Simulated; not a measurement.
# SbSe3N: from a guess to a relaxed structure, part 3 of 3

Aim: relax a trial structure of SbSe3N and see where it ends.

DFT PBE, scalar-relativistic, plane waves, PAW. The steps go on from the part before.

### Step 4. Relaxation on the finer mesh

The end of the coarse run is made exact in the group found at a tolerance of 0.06 Å and reduced to its primitive cell.

Contents of input.yaml:

```yaml
crystal:
  lattice:
    - [5.0919804273, 0.0, 0.0]
    - [0.0, 5.0919804273, 0.0]
    - [0.0, 0.0, 5.0192906774]
  atoms:
    - { symbol: Sb, position: [0.0, 0.0, 0.3525296061] }
    - { symbol: Se, position: [0.0, 0.5, 0.6382697091] }
    - { symbol: Se, position: [0.5, 0.0, 0.6382697091] }
    - { symbol: Se, position: [0.5, 0.5, 0.7773011466] }
    - { symbol: "N", position: [0.0, 0.0, 0.7676354491] }
basis:
  ecutwfc: 420
kpoints:
  mp_grid: { grid: [8, 8, 8] }
hamiltonian:
  xc: pbe
scf:
  occupations: { method: gaussian, width: 0.1 }
output:
  forces: true
  stress: true
  eigenvalues: true
relax:
  adjacent_minimum: "off"
  f_tol: 0.01
  max_steps: 80
  cell: { stress_tol: 0.05 }
```

Run with:

```
$ dft run input.yaml --threads 1 --pin off --max-ram 2560MiB --backend cpu --events-out ev --progress --plain --runs-dir out
```

The log of the run:

```text
Warning: RAYON_NUM_THREADS=1 ignored (pool sized by the plan → 1); use --threads N
Engine: dft, aarch64-unknown-linux-gnu
Pseudopotentials: kind: paw
Pseudopotential: Sb, paw, valence charge 15, recommended cutoff 420 eV (normal), Sb.paw
Pseudopotential: Se, paw, valence charge 16, recommended cutoff 420 eV (normal), Se.paw
Pseudopotential: N, paw, valence charge 5, recommended cutoff 420 eV (normal), N.paw
Functional definition: PBE
  parameter kappa = 0.804
  parameter beta = 0.06672455060314922
  exchange = pbe_x(kappa = kappa, mu = beta*pi^2/3)
  correlation = pbe_c(beta = beta)
Crystal: 5 atoms, lattice volume = 130.141 Å³
Basis set: ecut = 420 eV, 2537 PW (Γ), exchange–correlation on 72×72×72 points (8 copies of the dense FFT grid, shifted against one another)
Bands: 41, of which v1, the nominal top of the filled ones, is band 34 counted from 1 (33 counted from 0)
Symmetry: 8 space group operations
Space group: P4mm (ITA 99), of the structure as read, at distance tolerance 5.1e-5 Å
k-points: 75 of 512 (time reversal used)
Non-local potential: Sb, projectors of the file, l = 0: 2, l = 1: 2, l = 2: 2, l = 3: 2
Non-local potential: Se, projectors of the file, l = 0: 2, l = 1: 2, l = 2: 3, l = 3: 1
Non-local potential: N, projectors of the file, l = 0: 2, l = 1: 2, l = 2: 1
PAW form: soft (Blöchl's): semilocal exchange-correlation on the pseudo side does not see the compensation charge
PAW one-centre angular grid: Sb, 590 points (default); XC on 64 Gauss nodes
PAW one-centre angular grid: Se, 590 points (default); XC on 64 Gauss nodes
PAW one-centre angular grid: N, 110 points (default); XC on 64 Gauss nodes
Initial density: superposition of atomic densities (neutral atoms: chi_scale 0, normalization atom), corrected by the library's trained network
Initial wavefunctions: pseudopotential atomic-orbital guess
Functional: x = pbe(κ = 0.804, μ = 0.2195149727645171), c = pbe(β = 0.06672455060314922)
SCF iter   1: F=—  HF=-23271.816622 eV  |F-HF|=—  |Δ(HF+E_count)|=         —  Δρ=6.63e-3  dr2=7.01e-2  ethr=1.77e-3  ⟨swp⟩=6.8  Hψ=12253  notcnv=0
preconditioner: auto → LDOS  [metal: Δε(μ)=0.003 eV  Ē_g=9.098 eV  σ=0.100 eV  W_gap=0.02  n_scr=26 (ndim 8)  ℏωp=17.2 eV  f_vac=0.184  D(μ)=3.16/eV (n_scr^D=18)  β→1.0]
SCF iter   2: F=—  HF=-23271.808484 eV  |F-HF|=—  |Δ(HF+E_count)|=   8.14e-3  Δρ=2.55e-3  dr2=1.18e-2  ethr=1.03e-4  ⟨swp⟩=2.3  Hψ=5052  notcnv=0  defer=101
SCF iter   3: F=—  HF=-23271.806532 eV  |F-HF|=—  |Δ(HF+E_count)|=   1.95e-3  Δρ=1.32e-3  dr2=3.57e-3  ethr=1.74e-5  ⟨swp⟩=2.0  Hψ=5518  notcnv=0  defer=101
SCF iter   4: F=—  HF=-23271.806015 eV  |F-HF|=—  |Δ(HF+E_count)|=   5.17e-4  Δρ=5.96e-4  dr2=6.21e-4  ethr=5.26e-6  ⟨swp⟩=2.0  Hψ=3491  notcnv=0  defer=101
SCF iter   5: F=—  HF=-23271.805909 eV  |F-HF|=—  |Δ(HF+E_count)|=   1.05e-4  Δρ=1.49e-4  dr2=3.99e-5  ethr=9.13e-7  ⟨swp⟩=2.0  Hψ=3538  notcnv=0  defer=101
SCF iter   6: F=—  HF=-23271.805854 eV  |F-HF|=—  |Δ(HF+E_count)|=   5.53e-5  Δρ=2.34e-5  dr2=1.19e-6  ethr=5.87e-8  ⟨swp⟩=2.5  Hψ=4701  notcnv=0  defer=101
SCF iter   7: F=-23271.805854 eV  HF=-23271.805854 eV  |F-HF|=1.91e-8  |Δ(HF+E_count)|=   3.09e-8  Δρ=6.31e-6  dr2=8.94e-8  ethr=1.47e-10  ⟨swp⟩=7.8  Hψ=15551  notcnv=0
SCF 1 converged in 7 iterations: F = -23271.805854 eV  dr2 = 8.94e-8
relax step   1: F+E_penalty+E_count = -23271.80585415 eV  Δ(F+E_penalty+E_count) = +0.000e0 eV  max|allowed force component| = 6.061e-1 eV/Å  Δτ_max = 0.0000 Å  P = +0.334 GPa  Ω = 130.141 Å³  (7 SCF iters, dr2 threshold 1.00e-7 eV, accepted)
Crystal: 5 atoms, lattice volume = 135.136 Å³
Basis set: ecut = 420 eV, 2657 PW (Γ), exchange–correlation on 72×72×72 points (8 copies of the dense FFT grid, shifted against one another)
Initial density: handed on by an earlier stage of this run
Initial wavefunctions: those handed on with the density
iter 1 solved again at ethr=3.71e-4 eV; its pass at ethr=3.10e-3 eV (dr2=2.53e-1 eV) is discarded
SCF iter   1: F=—  HF=-23271.890075 eV  |F-HF|=—  |Δ(HF+E_count)|=         —  Δρ=9.43e-3  dr2=2.52e-1  ethr=3.71e-4  ⟨swp⟩=1.0  Hψ=14355  notcnv=0
preconditioner: auto → LDOS  [metal: Δε(μ)=0.008 eV  Ē_g=8.990 eV  σ=0.100 eV  W_gap=0.04  n_scr=30 (ndim 8)  ℏωp=16.9 eV  f_vac=0.190  D(μ)=2.06/eV (n_scr^D=6)  β→1.0]
SCF iter   2: F=—  HF=-23271.851628 eV  |F-HF|=—  |Δ(HF+E_count)|=   3.84e-2  Δρ=4.70e-3  dr2=5.46e-2  ethr=3.71e-4  ⟨swp⟩=2.9  Hψ=4545  notcnv=0
SCF iter   3: F=—  HF=-23271.839774 eV  |F-HF|=—  |Δ(HF+E_count)|=   1.19e-2  Δρ=1.23e-3  dr2=5.63e-3  ethr=8.04e-5  ⟨swp⟩=2.0  Hψ=5075  notcnv=0  defer=53
SCF iter   4: F=—  HF=-23271.838561 eV  |F-HF|=—  |Δ(HF+E_count)|=   1.21e-3  Δρ=2.72e-4  dr2=1.91e-4  ethr=8.28e-6  ⟨swp⟩=2.0  Hψ=5455  notcnv=0  defer=53
SCF iter   5: F=—  HF=-23271.838402 eV  |F-HF|=—  |Δ(HF+E_count)|=   1.60e-4  Δρ=8.64e-5  dr2=1.85e-5  ethr=2.80e-7  ⟨swp⟩=2.0  Hψ=5396  notcnv=0  defer=53
SCF iter   6: F=—  HF=-23271.838400 eV  |F-HF|=—  |Δ(HF+E_count)|=   1.71e-6  Δρ=1.77e-5  dr2=5.19e-7  ethr=2.72e-8  ⟨swp⟩=2.0  Hψ=4420  notcnv=0  defer=53
SCF iter   7: F=-23271.838400 eV  HF=-23271.838400 eV  |F-HF|=1.91e-8  |Δ(HF+E_count)|=   7.51e-8  Δρ=4.27e-6  dr2=2.23e-8  ethr=7.35e-10  ⟨swp⟩=8.3  Hψ=13692  notcnv=0
SCF 2 converged in 7 iterations: F = -23271.838400 eV  dr2 = 2.23e-8
relax step   2: F+E_penalty+E_count = -23271.83839986 eV  Δ(F+E_penalty+E_count) = -3.255e-2 eV  max|allowed force component| = 7.351e-1 eV/Å  Δτ_max = 0.0951 Å  P = -0.929 GPa  Ω = 135.136 Å³  energy of the carried Pulay correction = -2.519e-3 eV  (7 SCF iters, dr2 threshold 5.00e-7 eV, accepted)
Crystal: 5 atoms, lattice volume = 135.267 Å³
iter 1 solved again at ethr=3.35e-4 eV; its pass at ethr=3.10e-3 eV (dr2=2.27e-1 eV) is discarded
SCF iter   1: F=—  HF=-23271.708867 eV  |F-HF|=—  |Δ(HF+E_count)|=         —  Δρ=1.24e-2  dr2=2.36e-1  ethr=3.35e-4  ⟨swp⟩=1.0  Hψ=13260  notcnv=0
preconditioner: auto → LDOS  [metal: Δε(μ)=0.021 eV  Ē_g=9.206 eV  σ=0.100 eV  W_gap=0.12  n_scr=30 (ndim 8)  ℏωp=16.9 eV  f_vac=0.203  D(μ)=1.87/eV (n_scr^D=6)  β→1.0]
SCF iter   2: F=—  HF=-23271.678330 eV  |F-HF|=—  |Δ(HF+E_count)|=   3.05e-2  Δρ=5.07e-3  dr2=3.43e-2  ethr=3.35e-4  ⟨swp⟩=2.6  Hψ=4730  notcnv=0  defer=1
SCF iter   3: F=—  HF=-23271.674762 eV  |F-HF|=—  |Δ(HF+E_count)|=   3.57e-3  Δρ=6.49e-4  dr2=7.50e-4  ethr=5.04e-5  ⟨swp⟩=2.0  Hψ=4733  notcnv=0  defer=15
SCF iter   4: F=—  HF=-23271.674751 eV  |F-HF|=—  |Δ(HF+E_count)|=   1.11e-5  Δρ=1.57e-4  dr2=4.36e-5  ethr=1.10e-6  ⟨swp⟩=2.0  Hψ=4199  notcnv=0  defer=15
SCF iter   5: F=—  HF=-23271.674672 eV  |F-HF|=—  |Δ(HF+E_count)|=   7.91e-5  Δρ=4.02e-5  dr2=2.17e-6  ethr=6.42e-8  ⟨swp⟩=2.0  Hψ=4773  notcnv=0  defer=15
SCF iter   6: F=-23271.674672 eV  HF=-23271.674672 eV  |F-HF|=1.10e-8  |Δ(HF+E_count)|=   1.29e-7  Δρ=1.05e-5  dr2=1.00e-7  ethr=7.35e-10  ⟨swp⟩=9.1  Hψ=15669  notcnv=0
SCF 3 converged in 6 iterations: F = -23271.674672 eV  dr2 = 1.00e-7
relax step   3: F+E_penalty+E_count = -23271.67467173 eV  Δ(F+E_penalty+E_count) = +1.637e-1 eV  max|allowed force component| = 3.219e0 eV/Å  Δτ_max = 0.1215 Å  P = +3.162 GPa  Ω = 135.267 Å³  energy of the carried Pulay correction = -2.584e-3 eV  (6 SCF iters, dr2 threshold 5.00e-7 eV, rejected (line search))
[... 16 lines left out ...]
relax step   4: F+E_penalty+E_count = -23271.86129317 eV  Δ(F+E_penalty+E_count) = -2.289e-2 eV  max|allowed force component| = 1.854e-1 eV/Å  Δτ_max = 0.0511 Å  P = +0.018 GPa  Ω = 134.339 Å³  energy of the carried Pulay correction = -2.123e-3 eV  (10 SCF iters, accepted)
[... 10 lines left out ...]
relax step   5: F+E_penalty+E_count = -23271.86358927 eV  Δ(F+E_penalty+E_count) = -2.296e-3 eV  max|allowed force component| = 2.037e-2 eV/Å  Δτ_max = 0.0209 Å  P = +0.050 GPa  Ω = 135.830 Å³  energy of the carried Pulay correction = -2.861e-3 eV  (5 SCF iters, dr2 threshold 5.00e-7 eV, accepted)
[... 11 lines left out ...]
relax step   6: F+E_penalty+E_count = -23271.86376783 eV  Δ(F+E_penalty+E_count) = -1.786e-4 eV  max|allowed force component| = 3.734e-2 eV/Å  Δτ_max = 0.0112 Å  P = +0.056 GPa  Ω = 136.863 Å³  energy of the carried Pulay correction = -3.368e-3 eV  (6 SCF iters, dr2 threshold 4.66e-8 eV, accepted)
[... 8 lines left out ...]
relax step   7: F+E_penalty+E_count = -23271.86372730 eV  Δ(F+E_penalty+E_count) = +4.053e-5 eV  max|allowed force component| = 2.484e-3 eV/Å  Δτ_max = 0.0019 Å  P = -0.000 GPa  Ω = 137.102 Å³  energy of the carried Pulay correction = -3.485e-3 eV  (4 SCF iters, dr2 threshold 8.71e-8 eV, accepted)
Initial wavefunctions: pseudopotential atomic-orbital guess (no wavefunctions were taken with the density)
iter 1 solved again at ethr=1.46e-7 eV; its pass at ethr=3.10e-3 eV (dr2=9.89e-5 eV) is discarded
SCF iter   1: F=—  HF=-23271.847537 eV  |F-HF|=—  |Δ(HF+E_count)|=         —  Δρ=7.16e-4  dr2=3.12e-5  ethr=1.46e-7  ⟨swp⟩=3.0  Hψ=20384  notcnv=0
preconditioner: auto → LDOS  [metal: Δε(μ)=0.005 eV  Ē_g=9.026 eV  σ=0.100 eV  W_gap=0.03  n_scr=30 (ndim 8)  ℏωp=16.8 eV  f_vac=0.205  D(μ)=2.22/eV (n_scr^D=10)  β→1.0]
SCF iter   2: F=—  HF=-23271.867962 eV  |F-HF|=—  |Δ(HF+E_count)|=   2.04e-2  Δρ=7.94e-5  dr2=1.45e-5  ethr=4.59e-8  ⟨swp⟩=2.5  Hψ=4287  notcnv=0
SCF iter   3: F=—  HF=-23271.867938 eV  |F-HF|=—  |Δ(HF+E_count)|=   2.33e-5  Δρ=2.92e-5  dr2=9.92e-7  ethr=2.13e-8  ⟨swp⟩=2.0  Hψ=3704  notcnv=0
SCF iter   4: F=—  HF=-23271.867960 eV  |F-HF|=—  |Δ(HF+E_count)|=   2.21e-5  Δρ=9.38e-6  dr2=1.59e-7  ethr=1.46e-9  ⟨swp⟩=2.0  Hψ=4518  notcnv=0
SCF iter   5: F=—  HF=-23271.867960 eV  |F-HF|=—  |Δ(HF+E_count)|=   6.28e-9  Δρ=2.76e-6  dr2=1.30e-8  ethr=2.34e-10  ⟨swp⟩=2.0  Hψ=4519  notcnv=0
SCF iter   6: F=—  HF=-23271.867960 eV  |F-HF|=—  |Δ(HF+E_count)|=   2.34e-9  Δρ=4.59e-7  dr2=2.13e-10  ethr=1.91e-11  ⟨swp⟩=2.0  Hψ=4541  notcnv=0
SCF iter   7: F=—  HF=-23271.867960 eV  |F-HF|=—  |Δ(HF+E_count)|=  8.37e-10  Δρ=1.60e-7  dr2=6.49e-11  ethr=1.00e-12  ⟨swp⟩=5.0  Hψ=12415  notcnv=0
SCF iter   8: F=-23271.867960 eV  HF=-23271.867960 eV  |F-HF|=3.64e-11  |Δ(HF+E_count)|=  2.91e-11  Δρ=5.56e-8  dr2=3.00e-12  ethr=1.00e-12  ⟨swp⟩=4.0  Hψ=11011  notcnv=0
SCF 8 converged in 8 iterations: F = -23271.867960 eV  dr2 = 3.00e-12
relax step   8: F+E_penalty+E_count = -23271.86796039 eV  Δ(F+E_penalty+E_count) = -4.233e-3 eV  max|allowed force component| = 2.636e-3 eV/Å  Δτ_max = 0.0000 Å  P = +0.036 GPa  Ω = 137.102 Å³  stress off target by 4.54e-2 GPa  SCF on the basis re-selected at this cell (its energy is not comparable with the rows above)  (8 SCF iters)
basis re-selected at this cell: Δ(F+E_penalty+E_count) = -4.233e-3 eV, ΔP = +0.037 GPa vs the last step (what re-selecting the basis moved, of the pressure what is left beyond the Pulay correction that the steps carried, after the strain that the cell walked since its last selection, with what the two solves' SCF thresholds leave and, on support functions, any second-order correction that the steps lacked; it is no measure of the basis error at this ecutwfc). This SCF's stress stands 4.54e-2 GPa from its target on what of the cell is left free (relax.cell.stress_tol is 5.00e-2 GPa) and its largest allowed force component is 2.64e-3 eV/Å (relax.f_tol is 1.00e-2 eV/Å): within both
SCF converged after 8 iterations
Free energy (F): -23271.867960 eV
Harris-Foulkes:  -23271.867960 eV  (|F-HF|=3.64e-11)
Internal energy: -23271.856838 eV  (E = F + TS)
E sigma→0 (E₀):  -23271.862399 eV
Entropy (-TS):   -0.011123 eV (-2.225 meV/atom)
Fermi energy:    6.190822 eV
--- Per-component energies (eV) ---
  E_band       = -1495.993524
  E_kinetic    = 678.869614
  E_local      = -10887.153341  (includes V_loc(G=0)·N_el)
  E_nonlocal   = -1373.705858
  E_hartree    = 5202.614886
  E_xc         = -506.171288
  E_vxc        = -460.215648  (∫ρ·V_xc dr)
  E_paw        = -10436.948475  (= ΣΔE_a)
  E_vpaw       = 140.983608  (= ΣTr[D̂ρ^β])
  E_aug_tail   = -0.001716  (compensation charges beyond the density's cutoff)
  E_ewald      = -5949.360659
  E_smearing   = -0.011123  (= −TS)
  E_closure    = -0.000000  (closes the sum)
  Σ components = -23271.867960   (vs F -23271.867960, Δ=0.00e0)
--- Forces (eV/Å), atoms counted from 1 ---
  atom   1  Sb    -0.00000000    -0.00000000     0.00240612
  atom   2  Se     0.00000000     0.00000000     0.00028928
  atom   3  Se    -0.00000000     0.00000000     0.00028928
  atom   4  Se    -0.00000000    -0.00000000    -0.00034819
  atom   5  N     -0.00000000    -0.00000000    -0.00263600
  max |Σ_I F_I| component: 4.83e-7 eV/Å
--- Stress (GPa, compression-positive) ---
        0.031655      -0.000000      -0.000000
       -0.000000       0.031655      -0.000000
       -0.000000      -0.000000       0.045356
  P = ⅓ Tr σ = 0.0362 GPa (0.362 kbar)
--- Band table (eV; the first three rows and the last of 75) ---
  k-point 0: bands = ["-42.1880", "-42.1864", "-42.1860", "-42.1846", "-42.1061", "-42.1061", "-42.0824", "-42.0824", "-42.0631", "-42.0628", "-41.9746", "-41.9712", "-41.7854", "-41.7854", "-41.7223", "-23.3538", "-23.3500", "-23.2194", "-23.2048", "-23.2048", "-9.6310", "-7.2926", "-6.4627", "-4.2013", "-1.5443", "-0.2581", "-0.2581", "2.1064", "2.1064", "2.2553", "3.7382", "4.4725", "6.1013", "6.5009", "6.5009", "8.4854", "8.4854", "9.8514", "9.8514", "10.5678", "10.6777"]
  k-point 1: bands = ["-42.1880", "-42.1864", "-42.1860", "-42.1846", "-42.1061", "-42.1061", "-42.0824", "-42.0824", "-42.0631", "-42.0628", "-41.9746", "-41.9712", "-41.7854", "-41.7854", "-41.7223", "-23.3538", "-23.3500", "-23.2192", "-23.2048", "-23.2048", "-9.6226", "-7.2885", "-6.4606", "-4.2142", "-1.6963", "-0.2452", "-0.2452", "2.1144", "2.1144", "2.5679", "3.6755", "4.4228", "6.1088", "6.3925", "6.3925", "8.4573", "8.4573", "9.9249", "9.9249", "10.7062", "10.7171"]
  k-point 2: bands = ["-42.1880", "-42.1864", "-42.1860", "-42.1846", "-42.1061", "-42.1061", "-42.0824", "-42.0824", "-42.0631", "-42.0628", "-41.9746", "-41.9712", "-41.7854", "-41.7854", "-41.7223", "-23.3537", "-23.3500", "-23.2186", "-23.2049", "-23.2049", "-9.6022", "-7.2784", "-6.4554", "-4.2480", "-1.9991", "-0.2137", "-0.2137", "2.1341", "2.1341", "3.2182", "3.6428", "4.3078", "6.1051", "6.1482", "6.1482", "8.4088", "8.4088", "10.0541", "10.0541", "10.7787", "10.7802"]
  k-point 74: bands = ["-42.1856", "-42.1856", "-42.1853", "-42.1853", "-42.1070", "-42.1064", "-42.0826", "-42.0823", "-42.0626", "-42.0626", "-41.9750", "-41.9739", "-41.7851", "-41.7851", "-41.7225", "-23.3539", "-23.3489", "-23.2177", "-23.2052", "-23.2052", "-8.2978", "-7.1735", "-7.1735", "-7.0808", "-2.4724", "2.3504", "2.3504", "3.0050", "4.0969", "4.3091", "4.3091", "4.6311", "4.8103", "4.9822", "5.4399", "5.4399", "6.3719", "8.6594", "8.6594", "10.5337", "12.3140"]
--- Relaxed structure (7 steps of the walk, 6 accepted, 1 SCFs on fresh bases) ---
  F+E_penalty+E_count = -23271.86796039 eV   max|allowed force component| = 2.636e-3 eV/Å   (the final SCF, on the basis selected at the relaxed cell)
  cell:  # Å, volume = 137.1020 Å³
    - [5.1872708122796976, 0.0, -1.0295171304560017e-31]
    - [0.0, 5.1872708122796976, 0.0]
    - [-1.0148204237818376e-31, 0.0, 5.095255547266928]
  atoms:
    - { symbol: Sb, position: [-7.913476855764021e-33, 0.0, 0.36512874298758075] }
    - { symbol: Se, position: [1.1261740871328683e-33, 0.5, 0.6469635420352713] }
    - { symbol: Se, position: [0.5, 0.0, 0.6469635420352713] }
    - { symbol: Se, position: [0.5, 0.5, 0.7555599969296334] }
    - { symbol: N, position: [2.8943903280551644e-33, 0.0, 0.7593897960122431] }
```

It took 11 min on 1 thread of Arm Neoverse N1, shared host; peak memory 0.59 GiB.

The steps of the relaxation:

| step | energy from step 1 (eV/cell) | largest force component (eV/Å) | pressure (GPa) | volume (Å³) |
| --- | --- | --- | --- | --- |
| 1 | 0.0000 | 0.6061 | 0.33 | 130.14 |
| 2 | -0.0325 | 0.7351 | -0.93 | 135.14 |
| 3 | 0.1312 | 3.2186 | 3.16 | 135.27 |
| 4 | -0.0554 | 0.1854 | 0.02 | 134.34 |
| 5 | -0.0577 | 0.0204 | 0.05 | 135.83 |
| 6 | -0.0579 | 0.0373 | 0.06 | 136.86 |
| 7 | -0.0579 | 0.0025 | 0.00 | 137.10 |
| 8 | -0.0621 | 0.0026 | 0.04 | 137.10 |

Step 1 is the start. Step 8 repeats the geometry before it on a plane-wave basis chosen anew for that cell, so its energy need not be comparable with the rows above. Step 3 was tried and not accepted.

|  | before | after | change |
| --- | --- | --- | --- |
| a (Å) | 5.092 | 5.187 | +1.9 % |
| b (Å) | 5.092 | 5.187 | +1.9 % |
| c (Å) | 5.019 | 5.095 | +1.5 % |
| volume (Å³/atom) | 26.03 | 27.42 | +5.3 % |
| shortest distance (Å) | 2.084 | 2.009 | -3.6 % |
| space group (0.01 Å) | P4mm | P4mm | same |

The run keeps the 8 symmetry operations of the start, so it could not have lowered the symmetry.

### Step 5. Variant: xc rpbe, preconditioner local_kerker, ecutwfc left out

Contents of input.yaml:

```yaml
crystal:
  lattice:
    - [5.1872708123, 0.0, 0.0]
    - [0.0, 5.1872708123, 0.0]
    - [0.0, 0.0, 5.0952555473]
  atoms:
    - { symbol: Sb, position: [0.0, 0.0, 0.365128743] }
    - { symbol: Se, position: [0.0, 0.5, 0.646963542] }
    - { symbol: Se, position: [0.5, 0.0, 0.646963542] }
    - { symbol: Se, position: [0.5, 0.5, 0.7555599969] }
    - { symbol: "N", position: [0.0, 0.0, 0.759389796] }
kpoints:
  mp_grid: { grid: [8, 8, 8] }
hamiltonian:
  xc: rpbe
scf:
  occupations: { method: gaussian, width: 0.1 }
  mixing: { preconditioner: local_kerker }
output:
  forces: true
  eigenvalues: true
  stress: true
```

Run with:

```
$ dft run input.yaml --threads 1 --pin off --max-ram 2560MiB --backend cpu --events-out ev --progress --plain --runs-dir out
```

The log of the run, cut to the lines that bear on the results:

```text
Warning: RAYON_NUM_THREADS=1 ignored (pool sized by the plan → 1); use --threads N
[...]
Pseudopotentials: kind: paw
Pseudopotential: Sb, paw, valence charge 15, recommended cutoff 420 eV (normal), Sb.paw
Pseudopotential: Se, paw, valence charge 16, recommended cutoff 420 eV (normal), Se.paw
Pseudopotential: N, paw, valence charge 5, recommended cutoff 420 eV (normal), N.paw
Functional definition: RPBE
[...]
Crystal: 5 atoms, lattice volume = 137.102 Å³
[...]
  atom   2  Se    -0.00000000     0.00000000    -0.02571730
  atom   3  Se    -0.00000000     0.00000000    -0.02571730
  atom   4  Se     0.00000000     0.00000000     0.02260923
  atom   5  N      0.00000000     0.00000000     0.07957982
[...]
--- Stress (GPa, compression-positive) ---
        1.636757       0.000000       0.000000
        0.000000       1.636757       0.000000
        0.000000       0.000000       1.327268
  P = ⅓ Tr σ = 1.5336 GPa (15.336 kbar)
--- Band table (eV; the first three rows and the last of 75) ---
[...]
```

It took 68 s on 1 thread of Arm Neoverse N1, shared host; peak memory 0.54 GiB.

```
    run     ending   energy change  pressure (GPa)  gap (eV)  force (eV/Å)  cycles    time
 step 4  converged               -             0.0      0.00          0.00       -  11 min
variant  converged  not comparable             1.5      0.00          0.08       7    68 s
```

After a change of functional the difference of the totals has no physical meaning; the pressure goes from 0.0 to 1.5 GPa and the largest force goes from 0.00 to 0.08 eV/Å. At this fixed cell a higher pressure means that this functional prefers a larger volume than the reference.

### Step 6. Summary of results

The summary covers parts 1 to 3.

| quantity | value |
| --- | --- |
| symmetry at the end (tolerance 0.05 Å) | space group P4mm (No. 99) |
| conventional cell | a = 5.187 Å, b = 5.187 Å, c = 5.095 Å, α = 90.00°, β = 90.00°, γ = 90.00° |
| volume | 27.42 Å³/atom |
| energy over the elements (uncorrected; H, N, O, F and Cl as molecules) | +0.78 eV/atom |
| gap on the mesh | none (metal) |

In words: The space group P4mm (No. 99) is kept, at nearly the size of the first guess. The formation energy is positive, so the separate elements lie lower. No finished test with a distortion of lower symmetry is shown, so the end may be a saddle point. Spin-orbit coupling is left out for Sb. 
